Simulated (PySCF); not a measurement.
# IrH3 with other numerical set-ups

The method stays; parts of the set-up, such as the basis or the Hamiltonian, are changed.

Method: method and basis as typed in the scripts; program: PySCF 2.14.0.

1 further run of the same task is left out (for a known fault of the program).

### Step 1. The system as given

IrH3: 4 atoms, charge 0, spin multiplicity 1.

Bond lengths: Ir1–H2 1.532 Å, Ir1–H3 1.532 Å, Ir1–H4 1.532 Å. Angles: H2–Ir1–H3 89.5°, H2–Ir1–H4 89.5°, H3–Ir1–H4 89.5°.

### Step 2. Base script

Input file input.py:

```python
from pyscf import gto, scf, mp

mol = gto.M(
    atom='Ir 0 0 -0.0138; H 1.2454 0 0.8784; H -0.6227 1.0785 0.8784; H -0.6227 -1.0785 0.8784',
    basis='def2-svp',
    ecp={'Ir': 'def2-svp'},
    charge=0,
    spin=0,
    symmetry=True,
    verbose=4,
)
mf = scf.RHF(mol)
mf.level_shift = 0.3
mf.kernel()
mp.MP2(mf).kernel()
mf.dip_moment()
print('orbital energies (hartree):', mf.mo_energy[..., max(0, mol.nelec[1]-3):mol.nelec[0]+3].round(4))
```

Command:

```console
$ OMP_NUM_THREADS=1 python input.py
```

The log of this run is left out.

Base result: E(SCF) = -105.136083 Eh, E(MP2) − E(SCF) = -0.43250 Eh, μ = 3.21 D (of the SCF density).

### Step 3. Sbkjc

Edit 1 changes basis set: def2-svp → sbkjc. The core potential changes with it: totals don't compare.

Changes to input.py since step 2:

```diff
@@ -4,4 +4,4 @@
     atom='Ir 0 0 -0.0138; H 1.2454 0 0.8784; H -0.6227 1.0785 0.8784; H -0.6227 -1.0785 0.8784',
-    basis='def2-svp',
-    ecp={'Ir': 'def2-svp'},
+    basis='sbkjc',
+    ecp={'Ir': 'sbkjc'},
     charge=0,
```

Command:

```console
$ OMP_NUM_THREADS=1 python input.py
```

What it wrote (excerpt; [...] marks lines left out):

```text
[lines on the frontier levels of each cycle are left out]
PySCF version 2.14.0

[INPUT] verbose = 4
[INPUT] num. atoms = 4
[INPUT] num. electrons = 20
[INPUT] charge = 0
[INPUT] spin (= nelec alpha-beta = 2S) = 0
[INPUT] symmetry True subgroup None
[INPUT] Mole.unit = angstrom
[INPUT] Symbol           X                Y                Z      unit          X                Y                Z       unit  Magmom
[INPUT]  1 Ir     0.000000000000   0.000000000000  -0.013800000000 AA    0.000000000000   0.000000000000  -0.026078220519 Bohr   0.0
[INPUT]  2 H      1.245400000000   0.000000000000   0.878400000000 AA    2.353464915533   0.000000000000   1.659935427818 Bohr   0.0
[INPUT]  3 H     -0.622700000000   1.078500000000   0.878400000000 AA   -1.176732457767   2.038069625343   1.659935427818 Bohr   0.0
[INPUT]  4 H     -0.622700000000  -1.078500000000   0.878400000000 AA   -1.176732457767  -2.038069625343   1.659935427818 Bohr   0.0

nuclear repulsion = 18.3523785053645
point group symmetry = Cs
symmetry origin: [0.         0.         0.03714729]
symmetry axis x: [1. 0. 0.]
symmetry axis y: [ 0.00000000e+00 -1.16573418e-14  1.00000000e+00]
symmetry axis z: [ 0.00000000e+00 -1.00000000e+00 -1.18456568e-14]
num. orbitals of irrep A' = 25
num. orbitals of irrep A" = 12
number of shells = 17
number of NR pGTOs = 62
number of NR cGTOs = 37
basis = sbkjc
ecp = {'Ir': 'sbkjc'}

******** <class 'pyscf.scf.hf_symm.SymAdaptedRHF'> ********
method = SymAdaptedRHF
initial guess = minao
damping factor = 0
level_shift factor = 0.3
DIIS = <class 'pyscf.scf.diis.CDIIS'>
diis_start_cycle = 1
diis_space = 8
diis_damp = 0
SCF conv_tol = 1e-09
SCF conv_tol_grad = None
SCF max_cycles = 50
direct_scf = True
direct_scf_tol = 1e-13
Freeze 0 electrons in irreps []
    20 free electrons in irreps A' A"
Set gradient conv threshold to 3.16228e-05
Initial guess from minao.
init E= -103.453241933072
cycle= 1 E= -104.868426475205  delta_E= -1.42  |g|= 2.06  |ddm|= 3.66
cycle= 2 E= -105.431985123014  delta_E= -0.564  |g|= 1.05  |ddm|= 2.72
cycle= 3 E= -105.613436122211  delta_E= -0.181  |g|= 0.214  |ddm|= 0.656
cycle= 4 E= -105.627361137532  delta_E= -0.0139  |g|= 0.0488  |ddm|= 0.166
cycle= 5 E= -105.629239677693  delta_E= -0.00188  |g|= 0.0255  |ddm|=  0.1
cycle= 6 E= -105.630138830056  delta_E= -0.000899  |g|= 0.0127  |ddm|= 0.0721
cycle= 7 E= -105.630398828003  delta_E= -0.00026  |g|= 0.0062  |ddm|= 0.0328
cycle= 8 E= -105.630467805463  delta_E= -6.9e-05  |g|= 0.003  |ddm|= 0.017
cycle= 9 E= -105.630484410283  delta_E= -1.66e-05  |g|= 0.00154  |ddm|= 0.00844
cycle= 10 E= -105.630488606649  delta_E= -4.2e-06  |g|= 0.000704  |ddm|= 0.00445
cycle= 11 E= -105.630489496423  delta_E= -8.9e-07  |g|= 0.00032  |ddm|= 0.00215
cycle= 12 E= -105.630489669757  delta_E= -1.73e-07  |g|= 0.000138  |ddm|= 0.00097
cycle= 13 E= -105.630489700098  delta_E= -3.03e-08  |g|= 5.82e-05  |ddm|= 0.000401
cycle= 14 E= -105.630489705168  delta_E= -5.07e-09  |g|= 2.45e-05  |ddm|= 0.000163
cycle= 15 E= -105.630489705986  delta_E= -8.18e-10  |g|= 9.8e-06  |ddm|= 6.71e-05
Extra cycle  E= -105.630489706113  delta_E= -1.27e-10  |g|= 4.22e-06  |ddm|= 2.86e-05
converged SCF energy = -105.630489706113

******** <class 'pyscf.mp.mp2.RMP2'> ********
nocc = 10, nmo = 37
E(RMP2) = -105.836297464982  E_corr = -0.205807758868865
E(SCS-RMP2) = -105.828708157802  E_corr = -0.198218451689303
E_corr(same-spin) = -0.0562509911000024
E_corr(oppo-spin) = -0.149556767768863
Dipole moment(X, Y, Z, Debye): -0.00005,  0.00000, -3.13742
orbital energies (hartree): [-0.4001 -0.4001 -0.399   0.0251  0.0427  0.0427]
```

It took 1.4 s on 1 thread of Arm Neoverse N1, shared host.

This run: E(SCF) = -105.630490 Eh, 15 cycles, E(MP2) − E(SCF) = -0.20581 Eh, μ = 3.14 D (of the SCF density).

### Step 4. Def2-svpd

Edit 2 changes basis set: def2-svp → def2-svpd.

Changes to input.py since step 2:

```diff
@@ -4,4 +4,4 @@
     atom='Ir 0 0 -0.0138; H 1.2454 0 0.8784; H -0.6227 1.0785 0.8784; H -0.6227 -1.0785 0.8784',
-    basis='def2-svp',
-    ecp={'Ir': 'def2-svp'},
+    basis='def2-svpd',
+    ecp={'Ir': 'def2-svpd'},
     charge=0,
```

Command:

```console
$ OMP_NUM_THREADS=1 python input.py
```

What it wrote:

```text
PySCF version 2.14.0

[INPUT] verbose = 4
[INPUT] num. atoms = 4
[INPUT] num. electrons = 20
[INPUT] charge = 0
[INPUT] spin (= nelec alpha-beta = 2S) = 0
[INPUT] symmetry True subgroup None
[INPUT] Mole.unit = angstrom
[INPUT] Symbol           X                Y                Z      unit          X                Y                Z       unit  Magmom
[INPUT]  1 Ir     0.000000000000   0.000000000000  -0.013800000000 AA    0.000000000000   0.000000000000  -0.026078220519 Bohr   0.0
[INPUT]  2 H      1.245400000000   0.000000000000   0.878400000000 AA    2.353464915533   0.000000000000   1.659935427818 Bohr   0.0
[INPUT]  3 H     -0.622700000000   1.078500000000   0.878400000000 AA   -1.176732457767   2.038069625343   1.659935427818 Bohr   0.0
[INPUT]  4 H     -0.622700000000  -1.078500000000   0.878400000000 AA   -1.176732457767  -2.038069625343   1.659935427818 Bohr   0.0

nuclear repulsion = 18.3523785053645
point group symmetry = Cs
symmetry origin: [0.         0.         0.03714729]
symmetry axis x: [1. 0. 0.]
symmetry axis y: [ 0.00000000e+00 -1.16573418e-14  1.00000000e+00]
symmetry axis z: [ 0.00000000e+00 -1.00000000e+00 -1.18456568e-14]
num. orbitals of irrep A' = 38
num. orbitals of irrep A" = 21
number of shells = 25
number of NR pGTOs = 90
number of NR cGTOs = 59
basis = def2-svpd
ecp = {'Ir': 'def2-svpd'}

******** <class 'pyscf.scf.hf_symm.SymAdaptedRHF'> ********
method = SymAdaptedRHF
initial guess = minao
damping factor = 0
level_shift factor = 0.3
DIIS = <class 'pyscf.scf.diis.CDIIS'>
diis_start_cycle = 1
diis_space = 8
diis_damp = 0
SCF conv_tol = 1e-09
SCF conv_tol_grad = None
SCF max_cycles = 50
direct_scf = True
direct_scf_tol = 1e-13
Freeze 0 electrons in irreps []
    20 free electrons in irreps A' A"
Set gradient conv threshold to 3.16228e-05
Initial guess from minao.
init E= -92.6285730511771
HOMO (A') = -0.596937352630436  LUMO (A') = -0.156275090006499  gap/eV = 11.99103
cycle= 1 E= -104.815979581944  delta_E= -12.2  |g|= 1.16  |ddm|= 8.51
HOMO (A') = -0.104887612580149  LUMO (A') = 0.390301559294331  gap/eV = 13.47478
cycle= 2 E= -105.037728896914  delta_E= -0.222  |g|= 0.677  |ddm|= 1.32
HOMO (A') = -0.353266011497209  LUMO (A') = 0.341606899915242  gap/eV = 18.90846
cycle= 3 E= -105.117670703462  delta_E= -0.0799  |g|= 0.173  |ddm|=  0.6
HOMO (A") = -0.376470145827328  LUMO (A') = 0.335948441745868  gap/eV = 19.38590
cycle= 4 E= -105.131358525098  delta_E= -0.0137  |g|= 0.0734  |ddm|= 0.251
HOMO (A") = -0.38435021692423  LUMO (A') = 0.333525095828755  gap/eV = 19.53438
cycle= 5 E= -105.137204237789  delta_E= -0.00585  |g|= 0.0361  |ddm|= 0.168
HOMO (A") = -0.38827804611101  LUMO (A') = 0.33477694815043  gap/eV = 19.67533
cycle= 6 E= -105.138820028605  delta_E= -0.00162  |g|= 0.0174  |ddm|= 0.075
HOMO (A") = -0.392810721924024  LUMO (A') = 0.334043091061258  gap/eV = 19.77870
cycle= 7 E= -105.139305521701  delta_E= -0.000485  |g|= 0.00788  |ddm|= 0.0444
HOMO (A') = -0.393087113658532  LUMO (A') = 0.334198904060736  gap/eV = 19.79046
cycle= 8 E= -105.139404918737  delta_E= -9.94e-05  |g|= 0.00384  |ddm|= 0.0202
HOMO (A') = -0.393173351736651  LUMO (A') = 0.334351689066883  gap/eV = 19.79696
cycle= 9 E= -105.139430257173  delta_E= -2.53e-05  |g|= 0.00188  |ddm|= 0.0109
HOMO (A') = -0.393091920888082  LUMO (A') = 0.334402016766337  gap/eV = 19.79612
cycle= 10 E= -105.139436424765  delta_E= -6.17e-06  |g|= 0.000925  |ddm|= 0.00565
HOMO (A') = -0.393050682205978  LUMO (A') = 0.334432062618587  gap/eV = 19.79581
cycle= 11 E= -105.13943788625  delta_E= -1.46e-06  |g|= 0.000431  |ddm|= 0.00303
HOMO (A') = -0.393058493637718  LUMO (A') = 0.334431412910463  gap/eV = 19.79601
cycle= 12 E= -105.139438165843  delta_E= -2.8e-07  |g|= 0.000185  |ddm|= 0.00141
HOMO (A') = -0.393072216484436  LUMO (A') = 0.334425694700498  gap/eV = 19.79623
cycle= 13 E= -105.139438210198  delta_E= -4.44e-08  |g|= 7.88e-05  |ddm|= 0.000588
HOMO (A') = -0.39307186372852  LUMO (A') = 0.334425983671237  gap/eV = 19.79622
cycle= 14 E= -105.139438217096  delta_E= -6.9e-09  |g|= 3.17e-05  |ddm|= 0.00024
HOMO (A') = -0.393072937221557  LUMO (A') = 0.334425911456964  gap/eV = 19.79625
cycle= 15 E= -105.139438218254  delta_E= -1.16e-09  |g|= 1.39e-05  |ddm|= 0.000104
HOMO (A') = -0.393073645284744  LUMO (A') = 0.334425964827334  gap/eV = 19.79627
cycle= 16 E= -105.13943821849  delta_E= -2.36e-10  |g|= 6.76e-06  |ddm|= 4.97e-05
HOMO (A') = -0.393072481130764  LUMO (A') = 0.0344260092646111  gap/eV = 11.63283
Extra cycle  E= -105.139438218535  delta_E= -4.5e-11  |g|= 3.93e-06  |ddm|= 2.93e-05
converged SCF energy = -105.139438218535

******** <class 'pyscf.mp.mp2.RMP2'> ********
nocc = 10, nmo = 59
E(RMP2) = -105.583519616033  E_corr = -0.444081397497493
E(SCS-RMP2) = -105.551990307496  E_corr = -0.412552088960102
E_corr(same-spin) = -0.138860293888719
E_corr(oppo-spin) = -0.305221103608774
Dipole moment(X, Y, Z, Debye): -0.00005,  0.00000, -3.04979
orbital energies (hartree): [-0.3937 -0.3937 -0.3931  0.0344  0.0531  0.0531]
```

It took 1.8 s on 1 thread of Arm Neoverse N1, shared host.

This run: E(SCF) = -105.139438 Eh, E(MP2) − E(SCF) = -0.44408 Eh, μ = 3.05 D (of the SCF density).

### Step 5. Cartesian functions on

Edit 3 changes Cartesian functions: off → on.

Changes to input.py since step 2:

```diff
@@ -9,2 +9,3 @@
     symmetry=True,
+    cart=True,
     verbose=4,
```

Command:

```console
$ OMP_NUM_THREADS=1 python input.py
```

What it wrote:

```text
PySCF version 2.14.0

[INPUT] verbose = 4
[INPUT] num. atoms = 4
[INPUT] num. electrons = 20
[INPUT] charge = 0
[INPUT] spin (= nelec alpha-beta = 2S) = 0
[INPUT] symmetry True subgroup None
[INPUT] Mole.unit = angstrom
[INPUT] Cartesian GTO integrals (6d 10f)
[INPUT] Symbol           X                Y                Z      unit          X                Y                Z       unit  Magmom
[INPUT]  1 Ir     0.000000000000   0.000000000000  -0.013800000000 AA    0.000000000000   0.000000000000  -0.026078220519 Bohr   0.0
[INPUT]  2 H      1.245400000000   0.000000000000   0.878400000000 AA    2.353464915533   0.000000000000   1.659935427818 Bohr   0.0
[INPUT]  3 H     -0.622700000000   1.078500000000   0.878400000000 AA   -1.176732457767   2.038069625343   1.659935427818 Bohr   0.0
[INPUT]  4 H     -0.622700000000  -1.078500000000   0.878400000000 AA   -1.176732457767  -2.038069625343   1.659935427818 Bohr   0.0

nuclear repulsion = 18.3523785053645
point group symmetry = Cs
symmetry origin: [0.         0.         0.03714729]
symmetry axis x: [1. 0. 0.]
symmetry axis y: [ 0.00000000e+00 -1.16573418e-14  1.00000000e+00]
symmetry axis z: [ 0.00000000e+00 -1.00000000e+00 -1.18456568e-14]
num. orbitals of irrep A' = 35
num. orbitals of irrep A" = 17
number of shells = 21
number of NR pGTOs = 86
number of NR cGTOs = 52
basis = def2-svp
ecp = {'Ir': 'def2-svp'}

******** <class 'pyscf.scf.hf_symm.SymAdaptedRHF'> ********
method = SymAdaptedRHF
initial guess = minao
damping factor = 0
level_shift factor = 0.3
DIIS = <class 'pyscf.scf.diis.CDIIS'>
diis_start_cycle = 1
diis_space = 8
diis_damp = 0
SCF conv_tol = 1e-09
SCF conv_tol_grad = None
SCF max_cycles = 50
direct_scf = True
direct_scf_tol = 1e-13
Freeze 0 electrons in irreps []
    20 free electrons in irreps A' A"
Set gradient conv threshold to 3.16228e-05
Initial guess from minao.
init E= -89.8855768900479
HOMO (A') = -0.576072812796355  LUMO (A') = -0.138687109168425  gap/eV = 11.90187
cycle= 1 E= -104.785604393084  delta_E= -14.9  |g|= 1.23  |ddm|= 37.5
HOMO (A') = -0.0914932008500842  LUMO (A') = 0.394764207739621  gap/eV = 13.23174
cycle= 2 E= -105.030593338703  delta_E= -0.245  |g|= 0.723  |ddm|= 1.48
HOMO (A') = -0.353274402252781  LUMO (A') = 0.341647020373152  gap/eV = 18.90978
cycle= 3 E= -105.119138126485  delta_E= -0.0885  |g|= 0.178  |ddm|= 0.54
HOMO (A") = -0.376096341196776  LUMO (A') = 0.335407252050571  gap/eV = 19.36100
cycle= 4 E= -105.132693438469  delta_E= -0.0136  |g|= 0.0728  |ddm|= 0.254
HOMO (A") = -0.385430139480055  LUMO (A') = 0.331859601668774  gap/eV = 19.51845
cycle= 5 E= -105.138142154517  delta_E= -0.00545  |g|= 0.0337  |ddm|= 0.177
HOMO (A") = -0.389330172405307  LUMO (A') = 0.332485677512267  gap/eV = 19.64161
cycle= 6 E= -105.139491390252  delta_E= -0.00135  |g|= 0.0169  |ddm|= 0.0757
HOMO (A") = -0.394286394223295  LUMO (A') = 0.331312978167889  gap/eV = 19.74456
cycle= 7 E= -105.139938210347  delta_E= -0.000447  |g|= 0.00777  |ddm|= 0.047
HOMO (A') = -0.39457482848996  LUMO (A') = 0.331469848177846  gap/eV = 19.75668
cycle= 8 E= -105.140032856487  delta_E= -9.46e-05  |g|= 0.00386  |ddm|= 0.0203
HOMO (A') = -0.3947146265117  LUMO (A') = 0.331600468747171  gap/eV = 19.76404
cycle= 9 E= -105.140059281281  delta_E= -2.64e-05  |g|= 0.00193  |ddm|= 0.0118
HOMO (A') = -0.394592387004985  LUMO (A') = 0.331658322570498  gap/eV = 19.76229
cycle= 10 E= -105.140065402023  delta_E= -6.12e-06  |g|= 0.000968  |ddm|= 0.0058
HOMO (A') = -0.394545052909837  LUMO (A') = 0.331691964647243  gap/eV = 19.76192
cycle= 11 E= -105.140066935116  delta_E= -1.53e-06  |g|= 0.000437  |ddm|= 0.00311
HOMO (A') = -0.394559392840196  LUMO (A') = 0.331690421326606  gap/eV = 19.76226
cycle= 12 E= -105.140067240749  delta_E= -3.06e-07  |g|= 0.000196  |ddm|= 0.00143
HOMO (A') = -0.394561780447328  LUMO (A') = 0.331688791354283  gap/eV = 19.76228
cycle= 13 E= -105.14006729455  delta_E= -5.38e-08  |g|= 8.51e-05  |ddm|= 0.0006
HOMO (A') = -0.394561186063504  LUMO (A') = 0.331688754901474  gap/eV = 19.76227
cycle= 14 E= -105.140067303601  delta_E= -9.05e-09  |g|= 3.43e-05  |ddm|= 0.000245
HOMO (A') = -0.394561094184698  LUMO (A') = 0.331689136614401  gap/eV = 19.76228
cycle= 15 E= -105.140067305061  delta_E= -1.46e-09  |g|= 1.42e-05  |ddm|= 9.98e-05
HOMO (A') = -0.394561021972914  LUMO (A') = 0.331689316571969  gap/eV = 19.76228
cycle= 16 E= -105.140067305304  delta_E= -2.43e-10  |g|= 6.18e-06  |ddm|= 4.23e-05
HOMO (A') = -0.394560817573945  LUMO (A') = 0.0316891112443303  gap/eV = 11.59885
Extra cycle  E= -105.14006730535  delta_E= -4.53e-11  |g|= 3.29e-06  |ddm|= 2.07e-05
converged SCF energy = -105.14006730535

******** <class 'pyscf.mp.mp2.RMP2'> ********
nocc = 10, nmo = 52
E(RMP2) = -105.582695203018  E_corr = -0.442627897667866
E(SCS-RMP2) = -105.551244281882  E_corr = -0.41117697653217
E_corr(same-spin) = -0.138434423849157
E_corr(oppo-spin) = -0.304193473818709
Dipole moment(X, Y, Z, Debye): -0.00006,  0.00000, -3.26514
orbital energies (hartree): [-0.3952 -0.3952 -0.3946  0.0317  0.0522  0.0522]
```

It took 1.7 s on 1 thread of Arm Neoverse N1, shared host.

Result: E(SCF) = -105.140067 Eh (-0.1084 eV from the base), E(MP2) − E(SCF) = -0.44263 Eh, μ = 3.27 D (of the SCF density).

### Step 6. Crenbl

Edit 4 changes basis set: def2-svp → crenbl. The core potential changes with it: totals don't compare.

Changes to input.py since step 2:

```diff
@@ -4,4 +4,4 @@
     atom='Ir 0 0 -0.0138; H 1.2454 0 0.8784; H -0.6227 1.0785 0.8784; H -0.6227 -1.0785 0.8784',
-    basis='def2-svp',
-    ecp={'Ir': 'def2-svp'},
+    basis='crenbl',
+    ecp={'Ir': 'crenbl'},
     charge=0,
```

Command:

```console
$ OMP_NUM_THREADS=1 python input.py
```

What it wrote:

```text
PySCF version 2.14.0

[INPUT] verbose = 4
[INPUT] num. atoms = 4
[INPUT] num. electrons = 20
[INPUT] charge = 0
[INPUT] spin (= nelec alpha-beta = 2S) = 0
[INPUT] symmetry True subgroup None
[INPUT] Mole.unit = angstrom
[INPUT] Symbol           X                Y                Z      unit          X                Y                Z       unit  Magmom
[INPUT]  1 Ir     0.000000000000   0.000000000000  -0.013800000000 AA    0.000000000000   0.000000000000  -0.026078220519 Bohr   0.0
[INPUT]  2 H      1.245400000000   0.000000000000   0.878400000000 AA    2.353464915533   0.000000000000   1.659935427818 Bohr   0.0
[INPUT]  3 H     -0.622700000000   1.078500000000   0.878400000000 AA   -1.176732457767   2.038069625343   1.659935427818 Bohr   0.0
[INPUT]  4 H     -0.622700000000  -1.078500000000   0.878400000000 AA   -1.176732457767  -2.038069625343   1.659935427818 Bohr   0.0

nuclear repulsion = 18.3523785053645
point group symmetry = Cs
symmetry origin: [0.         0.         0.03714729]
symmetry axis x: [1. 0. 0.]
symmetry axis y: [ 0.00000000e+00 -1.16573418e-14  1.00000000e+00]
symmetry axis z: [ 0.00000000e+00 -1.00000000e+00 -1.18456568e-14]
num. orbitals of irrep A' = 35
num. orbitals of irrep A" = 17
number of shells = 26
number of NR pGTOs = 52
number of NR cGTOs = 52
basis = crenbl
ecp = {'Ir': 'crenbl'}

******** <class 'pyscf.scf.hf_symm.SymAdaptedRHF'> ********
method = SymAdaptedRHF
initial guess = minao
damping factor = 0
level_shift factor = 0.3
DIIS = <class 'pyscf.scf.diis.CDIIS'>
diis_start_cycle = 1
diis_space = 8
diis_damp = 0
SCF conv_tol = 1e-09
SCF conv_tol_grad = None
SCF max_cycles = 50
direct_scf = True
direct_scf_tol = 1e-13
Freeze 0 electrons in irreps []
    20 free electrons in irreps A' A"
Set gradient conv threshold to 3.16228e-05
Initial guess from minao.
init E= -79.6253538528788
HOMO (A') = -0.532982966100296  LUMO (A') = -0.102153376992205  gap/eV = 11.72347
cycle= 1 E= -105.227980445661  delta_E= -25.6  |g|= 1.69  |ddm|=  160
HOMO (A') = -0.113777438172508  LUMO (A') = 0.417399569469217  gap/eV = 14.45406
cycle= 2 E= -105.470412269495  delta_E= -0.242  |g|= 0.766  |ddm|= 6.33
HOMO (A') = -0.397034242808885  LUMO (A') = 0.353162835790339  gap/eV = 20.41390
cycle= 3 E= -105.557449762289  delta_E= -0.087  |g|= 0.12  |ddm|= 7.79
HOMO (A") = -0.374429246675589  LUMO (A') = 0.354179021673843  gap/eV = 19.82644
cycle= 4 E= -105.567532558237  delta_E= -0.0101  |g|= 0.073  |ddm|= 0.608
HOMO (A") = -0.383988755873817  LUMO (A') = 0.353551570822607  gap/eV = 20.06949
cycle= 5 E= -105.574174711427  delta_E= -0.00664  |g|= 0.0359  |ddm|= 0.961
HOMO (A") = -0.393478154259373  LUMO (A') = 0.35128132110456  gap/eV = 20.26594
cycle= 6 E= -105.576109294517  delta_E= -0.00193  |g|= 0.0179  |ddm|= 0.474
HOMO (A') = -0.394001186546661  LUMO (A') = 0.352013522674686  gap/eV = 20.30009
cycle= 7 E= -105.576568350823  delta_E= -0.000459  |g|= 0.00781  |ddm|= 0.126
HOMO (A') = -0.394312535977942  LUMO (A') = 0.351998313913615  gap/eV = 20.30815
cycle= 8 E= -105.576664945115  delta_E= -9.66e-05  |g|= 0.00364  |ddm|= 0.0562
HOMO (A') = -0.39452384317057  LUMO (A') = 0.352069321684557  gap/eV = 20.31583
cycle= 9 E= -105.576687809965  delta_E= -2.29e-05  |g|= 0.00189  |ddm|= 0.0257
HOMO (A') = -0.394318939721652  LUMO (A') = 0.352151349369028  gap/eV = 20.31249
cycle= 10 E= -105.576693959859  delta_E= -6.15e-06  |g|= 0.000874  |ddm|= 0.00931
HOMO (A') = -0.394298258970429  LUMO (A') = 0.352177974995321  gap/eV = 20.31265
cycle= 11 E= -105.576695399308  delta_E= -1.44e-06  |g|= 0.000417  |ddm|= 0.00402
HOMO (A') = -0.394296929077109  LUMO (A') = 0.352183981244936  gap/eV = 20.31278
cycle= 12 E= -105.57669571883  delta_E= -3.2e-07  |g|= 0.00019  |ddm|= 0.00185
HOMO (A') = -0.394292329840518  LUMO (A') = 0.352183390289996  gap/eV = 20.31264
cycle= 13 E= -105.576695777334  delta_E= -5.85e-08  |g|= 7.79e-05  |ddm|= 0.000816
HOMO (A') = -0.394298946984589  LUMO (A') = 0.352180918720137  gap/eV = 20.31275
cycle= 14 E= -105.576695786345  delta_E= -9.01e-09  |g|= 3.2e-05  |ddm|= 0.000384
HOMO (A') = -0.394296425820308  LUMO (A') = 0.352181914280631  gap/eV = 20.31271
cycle= 15 E= -105.57669578785  delta_E= -1.51e-09  |g|= 1.24e-05  |ddm|= 0.000136
HOMO (A') = -0.394297230699251  LUMO (A') = 0.352181658103293  gap/eV = 20.31273
cycle= 16 E= -105.5766957881  delta_E= -2.49e-10  |g|= 5.18e-06  |ddm|= 6.17e-05
HOMO (A') = -0.394296994812935  LUMO (A') = 0.0521815813310127  gap/eV = 12.14930
Extra cycle  E= -105.576695788136  delta_E= -3.69e-11  |g|= 2.75e-06  |ddm|= 2.5e-05
converged SCF energy = -105.576695788136

******** <class 'pyscf.mp.mp2.RMP2'> ********
nocc = 10, nmo = 52
E(RMP2) = -105.861304630233  E_corr = -0.28460884209651
E(SCS-RMP2) = -105.847855021296  E_corr = -0.271159233159367
E_corr(same-spin) = -0.0811977431035902
E_corr(oppo-spin) = -0.20341109899292
Dipole moment(X, Y, Z, Debye): -0.00005,  0.00000, -3.12824
orbital energies (hartree): [-0.3955 -0.3955 -0.3943  0.0522  0.0775  0.0775]
```

Wall time 1.6 s (1 thread of Arm Neoverse N1, shared host).

Result: E(SCF) = -105.576696 Eh, E(MP2) − E(SCF) = -0.28461 Eh, μ = 3.13 D (of the SCF density).

### Step 7. All runs together

```
                   run  E(SCF) (hartree)  from base (eV)  cycles  gap (eV)  SCF dipole (D)  functions               after the SCF
                  base       -105.136083               0      16     11.67            3.21         47  MP2 correlation -11.769 eV
                 sbkjc       -105.630490  not comparable      15     11.54            3.14         37   MP2 correlation -5.600 eV
             def2-svpd       -105.139438         -0.0913      16     11.63            3.05         59  MP2 correlation -12.084 eV
Cartesian functions on       -105.140067         -0.1084      16     11.60            3.27         52  MP2 correlation -12.045 eV
                crenbl       -105.576696  not comparable      16     12.15            3.13         52   MP2 correlation -7.745 eV
```

Wall time on 1 thread of Arm Neoverse N1, shared host, start-up included: base 1.6 s; sbkjc 1.4 s; def2-svpd 1.8 s; Cartesian functions on 1.7 s; crenbl 1.6 s.

In words: The largest comparable shift of the SCF energy, -0.108 eV, comes with the run “Cartesian functions on”. def2-svpd (59 functions) gives an energy 0.09 eV lower than def2-svp (47).
